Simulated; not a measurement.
# ZrCd: the cost of one run

Computed with an electronic-structure code (DFT PBEsol, scalar-relativistic, plane waves, PAW, unless a step's input says otherwise).

### Step 1. Starting point

The structure is tetragonal, space group P4/nmm (No. 129). Conventional cell: a = 3.103 Å, b = 3.103 Å, c = 9.073 Å, α = 90.00°, β = 90.00°, γ = 90.00°. Around Zr (site symmetry 4mm) lie 8 Zr at 3.10 to 3.17 Å and 4 Cd at 3.19 Å. Around Cd (site symmetry 4mm) lie 8 Cd at 3.08 to 3.10 Å and 4 Zr at 3.19 Å.

As a file:

```cif
data_structure
_symmetry_space_group_name_H-M 'P 1'
_symmetry_Int_Tables_number 1
_cell_length_a 3.1028
_cell_length_b 3.1028
_cell_length_c 9.0733
_cell_angle_alpha 90.000
_cell_angle_beta 90.000
_cell_angle_gamma 90.000
_cell_volume 87.35
loop_
_atom_site_label
_atom_site_type_symbol
_atom_site_fract_x
_atom_site_fract_y
_atom_site_fract_z
_atom_site_occupancy
Zr1 Zr 0.00000 0.50000 0.87354 1
Zr2 Zr 0.50000 0.00000 0.12646 1
Cd1 Cd 0.00000 0.50000 0.38117 1
Cd2 Cd 0.50000 0.00000 0.61883 1
```

The structure comes from the Materials Project (structure only).

### Step 2. A distortion of lower symmetry

The change: strain xx, yy, zz, yz, xz, xy = -1.9, -8.7, +2.5, +2.8, +0.0, +0.0 %; atoms moved by 0.10 Å root mean square, at most 0.11 Å.

input.yaml

```yaml
crystal:
  lattice:
    - [3.0432717295, 0.0, 0.0]
    - [0.0, 2.832433318, 0.0858247309]
    - [0.0, 0.2509679302, 9.2992419271]
  atoms:
    - { symbol: Zr, position: [0.0035330105, 0.533520605, 0.8690787459] }
    - { symbol: Zr, position: [0.5035330105, -0.033520605, 0.1309212541] }
    - { symbol: Cd, position: [-0.0035330105, 0.5252027001, 0.3849596576] }
    - { symbol: Cd, position: [0.4964669895, -0.0252027001, 0.6150403424] }
basis:
  ecutwfc: 420
kpoints:
  mp_grid: { grid: [12, 14, 4] }
hamiltonian:
  xc: pbesol
scf:
  occupations: { method: gaussian, width: 0.1 }
output:
  forces: true
  stress: true
  eigenvalues: true
  populations: true
```

Run with:

```bash
$ dft run input.yaml --threads 1 --pin off --max-ram 1331MiB --backend cpu --events-out ev --progress --plain --runs-dir out
```

Q: Estimate wall time and peak memory on 1 thread of an x86-64 CPU, shared host.

About 1.8 min, with a peak of 0.69 GiB.
